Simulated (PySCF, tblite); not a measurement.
# C₇H₁₀F₃P: geometry, infrared bands and NMR shifts

Wanted: the infrared bands and NMR shifts of C₇H₁₀F₃P (`C=C[C@@H]1[C@H](C)CP1C(F)(F)F`), by calculation.

Programs: tblite 0.8.0 and PySCF 2.14.0, with density-fitted response routines of our own. Each step states its level of theory. These are calculated values for one molecule in the gas phase, unless marked as measured. Atoms count from 0, in the outputs and in this text.

### Step 1. The molecule as given

21 atoms, charge 0, multiplicity 1; geometry from: force field or distance geometry start.

Bonds of the start (Å): C0–C1 1.33, C1–C2 1.49, C2–C3 1.56, C3–C4 1.53, C3–C5 1.56, C5–P6 1.81, P6–C7 1.76, C7–F8 1.34, C7–F9 1.33, C7–F10 1.34, P6–C2 1.84, C0–H11 1.09, C0–H12 1.08, C1–H13 1.09, C2–H14 1.11, C3–H15 1.12, C4–H16 1.09, C4–H17 1.09, C4–H18 1.10, C5–H19 1.09, C5–H20 1.09.

### Step 2. Geometry optimisation with GFN2-xTB

Job settings and geometry (Å):

```
{"job": {"kind": "relax", "xc": "GFN2-xTB", "basis": "xTB"}, "charge": 0, "multiplicity": 1}
C      0.178600     2.824000    -0.729200
C      0.194100     1.533700    -1.066000
C     -0.419300     0.511500    -0.164500
C      0.559000    -0.389800     0.643000
C      2.001600     0.052000     0.869300
C      0.409600    -1.643900    -0.270200
P     -1.087800    -0.967300    -1.039500
C     -2.370200    -1.502000     0.034800
F     -2.618400    -2.771200    -0.324900
F     -1.971000    -1.414900     1.297600
F     -3.410600    -0.703300    -0.227900
H     -0.310800     3.181700     0.180700
H      0.625000     3.570300    -1.364000
H      0.696200     1.212600    -1.975200
H     -1.226300     0.957800     0.453700
H      0.153400    -0.591200     1.670900
H      2.564100    -0.703500     1.419200
H      2.034500     0.976100     1.442000
H      2.519300     0.225400    -0.082200
H      0.274200    -2.595900     0.249900
H      1.196000    -1.745200    -1.018000
```

Run with:

```console
$ OMP_NUM_THREADS=1 python probes_run.py task.json out
```

This one command runs all jobs of the session in turn.

Standard output:

```text
step      E/eV     max force
  0    -999.81621    4.822
  1   -1000.18103    2.331
  2   -1000.38441    1.120
  3   -1000.43230    0.904
  4   -1000.45828    0.443
  5   -1000.47739    0.333
  6   -1000.48546    0.252
  7   -1000.49843    0.292
  8   -1000.50563    0.193
  9   -1000.50924    0.145
 10   -1000.51085    0.125
 11   -1000.51235    0.108
 12   -1000.51374    0.114
 13   -1000.51488    0.081
 14   -1000.51586    0.083
 15   -1000.51705    0.095
 16   -1000.51874    0.144
 17   -1000.52062    0.143
 18   -1000.52201    0.081
 19   -1000.52288    0.070
 20   -1000.52369    0.081
 21   -1000.52469    0.111
 22   -1000.52577    0.104
 23   -1000.52661    0.058
 24   -1000.52722    0.057
 25   -1000.52784    0.079
 26   -1000.52857    0.095
 27   -1000.52917    0.064
 28   -1000.52946    0.030
 29   -1000.52959    0.025
 30   -1000.52971    0.036
 31   -1000.52987    0.036
 32   -1000.53002    0.029
 33   -1000.53014    0.029
 34   -1000.53025    0.029
 35   -1000.53038    0.035
 36   -1000.53051    0.027
 37   -1000.53062    0.021
 38   -1000.53071    0.021
 39   -1000.53084    0.036
 40   -1000.53103    0.042
 41   -1000.53132    0.041
 42   -1000.53169    0.046
 43   -1000.53208    0.041
 44   -1000.53250    0.065
 45   -1000.53291    0.061
 46   -1000.53327    0.037
 47   -1000.53353    0.035
 48   -1000.53375    0.044
 49   -1000.53401    0.056
 50   -1000.53428    0.042
 51   -1000.53451    0.035
 52   -1000.53466    0.026
 53   -1000.53479    0.040
 54   -1000.53496    0.039
 55   -1000.53516    0.043
 56   -1000.53544    0.053
 57   -1000.53578    0.047
 58   -1000.53619    0.061
 59   -1000.53643    0.041
 60   -1000.53665    0.029
 61   -1000.53678    0.024
 62   -1000.53688    0.032
 63   -1000.53697    0.024
 64   -1000.53706    0.021
 65   -1000.53713    0.026
 66   -1000.53720    0.025
 67   -1000.53728    0.022
 68   -1000.53738    0.025
 69   -1000.53747    0.025
 70   -1000.53755    0.029
 71   -1000.53764    0.028
 72   -1000.53773    0.027
 73   -1000.53782    0.030
 74   -1000.53792    0.032
 75   -1000.53801    0.029
 76   -1000.53809    0.018
 77   -1000.53814    0.016
 78   -1000.53820    0.023
 79   -1000.53824    0.025
 80   -1000.53828    0.016
 81   -1000.53830    0.009
```

Along the way: (not every step is listed)

```
step  energy from step 0 (eV)  largest force (eV/Å)
   0                   0.0000                4.8218
   1                  -0.3648                2.3314
   2                  -0.5682                1.1200
   3                  -0.6161                0.9036
   4                  -0.6421                0.4434
   5                  -0.6612                0.3333
   6                  -0.6693                0.2522
   7                  -0.6822                0.2915
   8                  -0.6894                0.1927
  14                  -0.6997                0.0832
  20                  -0.7075                0.0808
  26                  -0.7124                0.0946
  32                  -0.7138                0.0287
  38                  -0.7145                0.0212
  44                  -0.7163                0.0653
  50                  -0.7181                0.0420
  56                  -0.7192                0.0535
  62                  -0.7207                0.0316
  68                  -0.7212                0.0246
  74                  -0.7217                0.0319
  76                  -0.7219                0.0185
  77                  -0.7219                0.0163
  78                  -0.7220                0.0227
  79                  -0.7220                0.0253
  80                  -0.7221                0.0163
  81                  -0.7221                0.0092
```

Close pairs (by a distance rule), those that changed most:

```
  bond  before (Å)  after (Å)  change (Å)
 P6–C7       1.756      1.898      +0.141
 C5–P6       1.814      1.868      +0.054
 C2–P6       1.844      1.897      +0.054
C3–H15       1.123      1.092      -0.031
 C3–C5       1.559      1.541      -0.018
C2–H14       1.110      1.093      -0.017
 C7–F9       1.327      1.343      +0.016
C0–H11       1.093      1.078      -0.015
```

The next job starts from the end point, and lists it.

### Step 3. Harmonic vibrations with GFN2-xTB

Job settings and geometry (Å):

```
{"job": {"kind": "ir", "xc": "GFN2-xTB", "basis": "xTB"}, "charge": 0, "multiplicity": 1}
C      0.032847     2.869643    -0.802496
C      0.305590     1.581336    -0.906186
C     -0.347522     0.528508    -0.083872
C      0.604593    -0.457038     0.655605
C      2.042979     0.003611     0.820752
C      0.414566    -1.662272    -0.285574
P     -1.018885    -0.866419    -1.180710
C     -2.377917    -1.451971     0.007174
F     -2.698385    -2.727290    -0.265270
F     -2.093505    -1.408484     1.319206
F     -3.489474    -0.720439    -0.162195
H     -0.686272     3.240576    -0.090390
H      0.514288     3.605776    -1.422684
H      1.026249     1.233779    -1.635057
H     -1.102668     0.981139     0.564491
H      0.198819    -0.674330     1.645768
H      2.607088    -0.741780     1.377340
H      2.076630     0.943042     1.367864
H      2.525739     0.148744    -0.141952
H      0.202490    -2.620316     0.188359
H      1.253829    -1.788873    -0.970644
```

Standard output:

```text
mode    cm-1     km/mol
  1      19.4      0.05
  2      50.6      0.61
  3      65.7      0.11
  4     104.7      1.06
  5     146.1      2.09
  6     196.1      0.31
  7     220.2      2.26
  8     239.0      1.19
  9     250.5      0.05
 10     269.7      0.34
 11     343.6      3.53
 12     384.6      0.93
 13     413.4     34.76
 14     441.8      5.66
 15     471.4      5.02
 16     477.5      7.46
 17     546.5      6.05
 18     653.5     11.73
 19     662.0      6.93
 20     735.5      8.90
 21     759.5      6.14
 22     826.7      6.20
 23     845.5      0.72
 24     897.6     11.30
 25     936.7      2.00
 26     979.7      1.32
 27     985.1     23.73
 28    1019.4     12.86
 29    1037.9    233.30
 30    1045.8    218.35
 31    1050.7     17.73
 32    1078.6    191.35
 33    1086.5      1.69
 34    1133.5      3.30
 35    1148.7      5.90
 36    1178.0     11.69
 37    1195.5      2.45
 38    1236.7      1.78
 39    1270.2      1.08
 40    1299.8      1.60
 41    1329.8      3.08
 42    1410.8      4.28
 43    1413.5      2.51
 44    1432.7      3.01
 45    1492.0      4.38
 46    1497.8      2.66
 47    1702.9     10.14
 48    2938.8      9.26
 49    2969.4      7.16
 50    2981.8     22.64
 51    2989.1      7.64
 52    3033.9     30.55
 53    3039.7     23.62
 54    3046.5      6.86
 55    3054.4     40.48
 56    3100.5     16.10
 57    3130.9     36.43
```

The strongest bands and the atoms that carry them (share of the mass-weighted mode):

```csv
cm⁻¹,km/mol,atoms
413,34.8,"P6 50 %, F9 13 %"
985,23.7,"H19 32 %, H20 21 %, H18 15 %, H15 10 %"
1038,233.3,"C7 69 %, F8 14 %, F9 12 %"
1046,218.3,"C7 70 %, F10 17 %"
1079,191.3,"C7 67 %, F10 11 %, F9 10 %"
3034,30.6,H16 83 %
3054,40.5,"H13 71 %, H18 20 %"
3131,36.4,"H12 69 %, H11 20 %"
```

### Step 4. Shielding tensors: PBE0/pcSseg-1

The job, as its differences from that of step 3:

```diff
@@ -1,2 +1,2 @@
-{"job": {"kind": "ir", "xc": "GFN2-xTB", "basis": "xTB"}, "charge": 0, "multiplicity": 1}
+{"job": {"kind": "nmr", "xc": "PBE0", "basis": "pcSseg-1"}, "charge": 0, "multiplicity": 1}
 C      0.032847     2.869643    -0.802496
```

Level: GIAO PBE0/pcSseg-1 NMR shielding, non-relativistic, gas phase.

Standard output:

```text
coarse grid: 18688 points
cycle   1  E = -912.5497355999  dE =  1.581e+00  |g| = 9.299e-01  |ddm| = 4.166e+00
cycle   2  E = -912.3758908341  dE =  1.738e-01  |g| = 1.401e+00  |ddm| = 1.348e+00
cycle   3  E = -912.7107736408  dE = -3.349e-01  |g| = 7.677e-02  |ddm| = 8.869e-01
cycle   4  E = -912.7118186994  dE = -1.045e-03  |g| = 4.179e-02  |ddm| = 1.278e-01
cycle   5  E = -912.7121820285  dE = -3.633e-04  |g| = 1.612e-02  |ddm| = 4.498e-02
cycle   6  E = -912.7122458961  dE = -6.387e-05  |g| = 3.679e-03  |ddm| = 1.635e-02
cycle   7  E = -912.7122491274  dE = -3.231e-06  |g| = 8.533e-04  |ddm| = 4.745e-03
final grid: 178920 points
cycle   8  E = -912.8007020580  dE = -7.061e-05  |g| = 1.126e-02  |ddm| = 4.424e-02
cycle   9  E = -912.8006795220  dE =  2.254e-05  |g| = 1.501e-02  |ddm| = 2.422e-02
cycle  10  E = -912.8007326163  dE = -5.309e-05  |g| = 1.717e-03  |ddm| = 1.557e-02
cycle  11  E = -912.8007332951  dE = -6.788e-07  |g| = 4.914e-04  |ddm| = 2.026e-03
cycle  12  E = -912.8007333498  dE = -5.474e-08  |g| = 1.596e-04  |ddm| = 4.770e-04
cycle  13  E = -912.8007333551  dE = -5.324e-09  |g| = 3.831e-05  |ddm| = 1.501e-04
cycle  14  E = -912.8007333555  dE = -3.290e-10  |g| = 9.411e-06  |ddm| = 5.016e-05
converged SCF energy = -912.8007333555

GIAO shielding tensors (ppm)
atom      isotropic    diamagn.    paramagn.     s11        s22        s33       span
  0 C       63.277     252.928    -189.650    -47.334     80.752    156.414    203.748
  1 C       42.817     255.496    -212.678    -82.046     47.775    162.723    244.768
  2 C      141.876     252.341    -110.464    126.317    145.968    153.343     27.025
  3 C      146.885     249.909    -103.023    121.448    153.872    165.337     43.889
  4 C      163.831     246.169     -82.337    148.475    160.381    182.637     34.162
  5 C      161.939     255.363     -93.424    141.762    161.111    182.943     41.181
  6 P      316.584     965.839    -649.255    265.721    320.086    363.946     98.225
  7 C       42.055     252.233    -210.177     29.620     40.879     55.667     26.048
  8 F      242.728     471.730    -229.002    161.314    241.837    325.031    163.717
  9 F      250.345     479.751    -229.406    174.912    238.917    337.207    162.295
 10 F      242.550     473.204    -230.654    160.227    242.258    325.163    164.936
 11 H       26.261      31.561      -5.300     22.707     25.200     30.877      8.170
 12 H       26.244      28.395      -2.151     23.105     24.950     30.678      7.573
 13 H       25.249      31.900      -6.650     22.072     24.490     29.186      7.114
 14 H       28.631      35.058      -6.427     24.299     29.570     32.025      7.726
 15 H       27.930      33.864      -5.934     23.936     29.678     30.175      6.239
 16 H       30.642      28.951       1.691     26.149     28.029     37.749     11.600
 17 H       30.667      30.039       0.628     26.365     28.121     37.515     11.150
 18 H       30.573      30.806      -0.233     26.722     30.100     34.897      8.175
 19 H       29.315      31.370      -2.055     25.077     28.601     34.267      9.190
 20 H       29.904      32.159      -2.255     26.752     28.395     34.565      7.812
```

Wall time 46 s (1 thread of Arm Neoverse V2, shared host); peak memory 1.1 GiB.

Shifts follow as δ = σ(reference) − σ, with reference shieldings (ppm) from runs at the same level and on the same kind of geometry: ¹H TMS 31.72, ¹³C TMS 186.9, ¹⁹F CFCl3 170.9, ³¹P H3PO4 318.4. The references are single molecules in the gas phase, so shifts against H2O, NH3, PH3, H3PO4 or CFCl3 are not on the usual liquid scales and can be off by tens of ppm. Atoms listed in one row are averaged.

```
        atoms                                     environment  σ (ppm)  δ (ppm)  δ scaled to CDCl3
           C7                                      CF3 carbon     42.1    144.9              139.5
           C1                                       alkene CH     42.8    144.1              138.7
           C0                            terminal =CH2 carbon     63.3    123.6              118.8
           C2                      allylic sp3 CH bonded to P    141.9     45.0               42.1
           C3                                sp3 CH in a ring    146.9     40.0               37.2
           C5                             sp3 CH2 bonded to P    161.9     25.0               22.5
           C4                                   methyl carbon    163.8     23.1               20.6
          H13                        hydrogen on an alkene CH    25.25     6.47               6.20
          H12              hydrogen on a terminal =CH2 carbon    26.24     5.47               5.27
          H11              hydrogen on a terminal =CH2 carbon    26.26     5.46               5.25
          H15                 hydrogen on an sp3 CH in a ring    27.93     3.79               3.68
          H14       hydrogen on an allylic sp3 CH bonded to P    28.63     3.09               3.01
          H19              hydrogen on an sp3 CH2 bonded to P    29.32     2.40               2.37
          H20              hydrogen on an sp3 CH2 bonded to P    29.90     1.81               1.81
H16, H17, H18                     hydrogen on a methyl carbon    30.63     1.09               1.13
           P6  phosphorus bonded to 3 C, in a 4-membered ring    316.6      1.8                  –
  F8, F9, F10                         fluorine of a CF3 group    245.2    -74.3                  –
```


Charges from the same density, by scheme (e):

```
      atoms  Mulliken    IAO  Hirshfeld  ESP fit
         C0     -0.13  -0.31      -0.10    -0.46
         C1     -0.14  -0.13      -0.04    -0.35
         C2     -0.45  -0.28      -0.07     0.71
         C3     -0.25  -0.10      -0.03    -0.25
         C4     -0.18  -0.42      -0.12    -0.47
         C5     -0.35  -0.44      -0.12     0.25
         P6      0.39   0.45       0.14    -0.44
         C7      0.62   0.63       0.21     0.74
F8, F9, F10     -0.27  -0.28      -0.09    -0.24
```

Mayer bond orders: C0–C1 1.99, C1–C2 0.98, C2–C3 0.93, C3–C4 1.06, C3–C5 0.96, C5–P6 0.98, P6–C7 0.89, C7–F8 0.98, C7–F9 0.95, C7–F10 0.98, P6–C2 0.95.

Ring of atoms C2, C3, C5, P6: NICS(0) 2.5, NICS(1) 0.7, NICS(1)zz 4.5 ppm (means of both faces).

### Step 5. Summary of results

| quantity | value |
| --- | --- |
| strongest single infrared mode (GFN2-xTB) | 1038 cm⁻¹, 233 km/mol |
| zero-point energy (GFN2-xTB) | 97.6 kcal/mol |
| ¹³C shifts against TMS (PBE0/pcSseg-1) | 144.9, 144.1, 123.6, 45.0, 40.0, 25.0, 23.1 ppm |
| ¹H shifts against TMS (PBE0/pcSseg-1, means over atoms taken as alike) | 6.47, 5.47, 5.46, 3.79, 3.09, 2.40, 1.81, 1.09 ppm |
| ³¹P shifts against H3PO4 (PBE0/pcSseg-1) | 1.8 ppm |
| ¹⁹F shifts against CFCl3 (PBE0/pcSseg-1, means over atoms taken as alike) | -74.3 ppm |

Relaxing lowered the energy by 0.722 eV in 81 steps; the close pair that moved most is P6–C7, from 1.756 to 1.898 Å. No mode is imaginary among the 57: a minimum at this level. The strongest single mode, at 1038 cm⁻¹, moves mainly C7. Unscaled tight-binding wavenumbers are off by several per cent, some by more. Its intensities can rank the bands wrongly. The most deshielded hydrogen is H13 (hydrogen on an alkene CH), at 6.47 ppm: attached to an sp2 carbon and in the plane of the double bond. At PBE0/pcSseg-1: The widest tensor belongs to C1: span 245 ppm, with a paramagnetic part of -213 ppm.
